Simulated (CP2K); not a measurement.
**GFN1-xTB run of SnH3O2 (SMILES [OH][SnH][OH])**

What is the vertical electron affinity of SnH3O2 at GFN1-xTB? 

The calculation is run with CP2K 2026.2.

4 further runs of the same task are left out: 2 that didn't finish, 2 set aside as unsound or not needed. Runs told in other sessions of the task aren't counted.

**1. Starting point**

The species is SnH3O2 (6 atoms), meant as a doublet with charge 0. As SMILES, `[OH][SnH][OH]`. The coordinates come from a PBE0-D4/def2-TZVP relaxation. This is one conformer, not always the lowest.

Bond lengths: O1–Sn2 1.978 Å, Sn2–O3 1.963 Å, O1–H4 0.960 Å, Sn2–H5 1.748 Å, O3–H6 0.962 Å. Angles: O1–Sn2–O3 99.7°, O1–Sn2–H5 110.6°, O3–Sn2–H5 104.3°, Sn2–O1–H4 115.0°, Sn2–O3–H6 112.0°.

**2. The energy at GFN1-xTB**

File job.inp:

```
&GLOBAL
  PROJECT_NAME job
  RUN_TYPE ENERGY
  PRINT_LEVEL MEDIUM
&END GLOBAL

&FORCE_EVAL
  METHOD Quickstep
  &DFT
    CHARGE 0
    MULTIPLICITY 2
    LSD T
    &QS
      METHOD XTB
      EPS_DEFAULT 1.0E-10
      &XTB
        GFN_TYPE TBLITE
        &TBLITE
          METHOD GFN1
        &END TBLITE
        CHECK_ATOMIC_CHARGES F
      &END XTB
    &END QS
    &POISSON
      PERIODIC NONE
      POISSON_SOLVER ANALYTIC
    &END POISSON
    &SCF
      SCF_GUESS ATOMIC
      EPS_SCF 1.0E-06
      MAX_SCF 150
      ADDED_MOS 4
      &DIAGONALIZATION
        ALGORITHM STANDARD
      &END DIAGONALIZATION
      &MIXING
        METHOD DIRECT_P_MIXING
        ALPHA 0.4
      &END MIXING
      &SMEAR ON
        METHOD FERMI_DIRAC
        ELECTRONIC_TEMPERATURE [K] 300
        FIXED_MAGNETIC_MOMENT 1.0
      &END SMEAR
    &END SCF
    # extra output
    &PRINT
      &MOMENTS
        PERIODIC F
        REFERENCE COM
        MAX_MOMENT 1
      &END MOMENTS
      &MO ON
        ENERGIES T
        OCCUPATION_NUMBERS T
        NDIGITS 6
        &EACH
          QS_SCF 0
        &END EACH
        ADD_LAST NUMERIC
      &END MO
      &HIRSHFELD OFF
      &END HIRSHFELD
    &END PRINT
  &END DFT
  &SUBSYS
    # box in angstrom
    &CELL
      ABC [angstrom] 11.3 10.9 10.4
      PERIODIC NONE
    &END CELL
    &COORD
      O     -1.248300    -0.684700    -0.233400
      Sn     0.417000     0.302500    -0.639600
      O      1.413900    -0.038300     1.016700
      H     -1.852000    -0.783400    -0.973600
      H      0.128600     2.026100    -0.624300
      H      1.182700    -0.886000     1.408100
    &END COORD
    &TOPOLOGY
      &CENTER_COORDINATES
      &END CENTER_COORDINATES
    &END TOPOLOGY
  &END SUBSYS
&END FORCE_EVAL
```

Launch:

```
$ OMP_NUM_THREADS=1 cp2k.psmp -i job.inp > job.out 2>&1
```

Standard output, cut to the lines that bear on the results:

```text
CP2K| version string:                                       CP2K version 2026.2
[...]
 GLOBAL| Method name                                                        CP2K
[...]
 GLOBAL| Run type                                                         ENERGY
[...]
                             - Atoms:                                          6
[...]
                             - Spherical basis functions:                     23
[...]
 Number of electrons:                                                         10
[...]
  *** SCF run converged in    14 steps ***
[...]
  Fermi energy:                                                -0.31682130485730
[...]
 TB_DIPOLE| Moment [Debye]         -0.36431766       0.69670191      -3.05474881
 TB_DIPOLE| Derivative [a.u.]       0.00000000       0.00000000       0.00000000
[...]
 ENERGY| Total FORCE_EVAL ( QS ) energy [hartree]            -13.474173837869280
[...]
```

Run time: 0.83 s. Hardware: 1 thread of Intel Xeon 6975P-C (Granite Rapids), shared host; peak memory 0.21 GiB.

**3. The singlet anion at the same level**

File gas.inp:

```
&GLOBAL
  PROJECT_NAME gas
  RUN_TYPE ENERGY
  PRINT_LEVEL MEDIUM
&END GLOBAL

&FORCE_EVAL
  METHOD QUICKSTEP
  &DFT
    CHARGE -1
    &QS
      METHOD XTB
      EPS_DEFAULT 1.0E-10
      &XTB
        GFN_TYPE TBLITE
        &TBLITE
          METHOD GFN1
        &END TBLITE
        CHECK_ATOMIC_CHARGES F
      &END XTB
    &END QS
    &POISSON
      PERIODIC NONE
      POISSON_SOLVER ANALYTIC
    &END POISSON
    &SCF
      SCF_GUESS ATOMIC
      EPS_SCF 1.0E-06
      MAX_SCF 150
      ADDED_MOS 4
      &DIAGONALIZATION
        ALGORITHM STANDARD
      &END DIAGONALIZATION
      &MIXING
        METHOD DIRECT_P_MIXING
        ALPHA 0.4
      &END MIXING
      &SMEAR ON
        METHOD FERMI_DIRAC
        ELECTRONIC_TEMPERATURE [K] 300
      &END SMEAR
    &END SCF
    &PRINT
      &MOMENTS
        PERIODIC F
        REFERENCE COM
        MAX_MOMENT 1
      &END MOMENTS
      &MO ON
        ENERGIES T
        OCCUPATION_NUMBERS T
        NDIGITS 6
        &EACH
          QS_SCF 0
        &END EACH
        ADD_LAST NUMERIC
      &END MO
      &HIRSHFELD OFF
      &END HIRSHFELD
    &END PRINT
  &END DFT
  &SUBSYS
    &CELL
      ABC 11.3 10.9 10.4
      PERIODIC NONE
    &END CELL
    &COORD
      O     -1.248300    -0.684700    -0.233400
      Sn     0.417000     0.302500    -0.639600
      O      1.413900    -0.038300     1.016700
      H     -1.852000    -0.783400    -0.973600
      H      0.128600     2.026100    -0.624300
      H      1.182700    -0.886000     1.408100
    &END COORD
    &TOPOLOGY
      &CENTER_COORDINATES
      &END CENTER_COORDINATES
    &END TOPOLOGY
  &END SUBSYS
&END FORCE_EVAL
```

Launch:

```
$ OMP_NUM_THREADS=1 cp2k.psmp gas.inp > gas.out
```

Standard output, cut to the lines that bear on the results:

```text
CP2K| version string:                                       CP2K version 2026.2
[...]
 GLOBAL| Method name                                                        CP2K
[...]
 GLOBAL| Run type                                                         ENERGY
[...]
                             - Atoms:                                          6
[...]
                             - Spherical basis functions:                     23
[...]
 Number of electrons:                                                         20
[...]
  *** SCF run converged in    11 steps ***
[...]
  Fermi energy:                                                 0.02783586216778
[...]
 TB_DIPOLE| Moment [Debye]          0.54984332      -0.83034469      -3.62159108
 TB_DIPOLE| Derivative [a.u.]       0.00000000       0.00000000       0.00000000
[...]
 ENERGY| Total FORCE_EVAL ( QS ) energy [hartree]            -13.733996606877271
[...]
```

Wall time 0.79 s (1 thread of Intel Xeon 6975P-C (Granite Rapids), shared host); peak memory 0.21 GiB.

**4. What came out**

Level: GFN1-xTB.

```
                                                 quantity         value
                             doublet SnH3O2: total energy  -13.47417 Eh
doublet SnH3O2: dipole moment (from atomic charges alone)        3.15 D
       doublet SnH3O2: HOMO energy (highest over α and β)     -11.05 eV
        doublet SnH3O2: LUMO energy (lowest over α and β)     -10.41 eV
                        doublet SnH3O2: dispersion energy  -3.20 kJ/mol
                              singlet anion: total energy  -13.73400 Eh
                               singlet anion: HOMO energy      -3.72 eV
                               singlet anion: LUMO energy       1.65 eV
                             singlet anion: HOMO–LUMO gap       5.38 eV
                         singlet anion: dispersion energy  -3.20 kJ/mol
        vertical electron affinity (to the singlet anion)      7.070 eV
```

At fixed nuclei the extra electron is bound by 7.07 eV (682 kJ/mol). A minimal valence basis can't be trusted even for the sign of an electron affinity. xTB total energies overstate such differences by several eV unless an empirical shift is taken off; none is applied here. The dipole (doublet SnH3O2) comes from point charges on the atoms alone, without atomic dipoles, so it is partial.
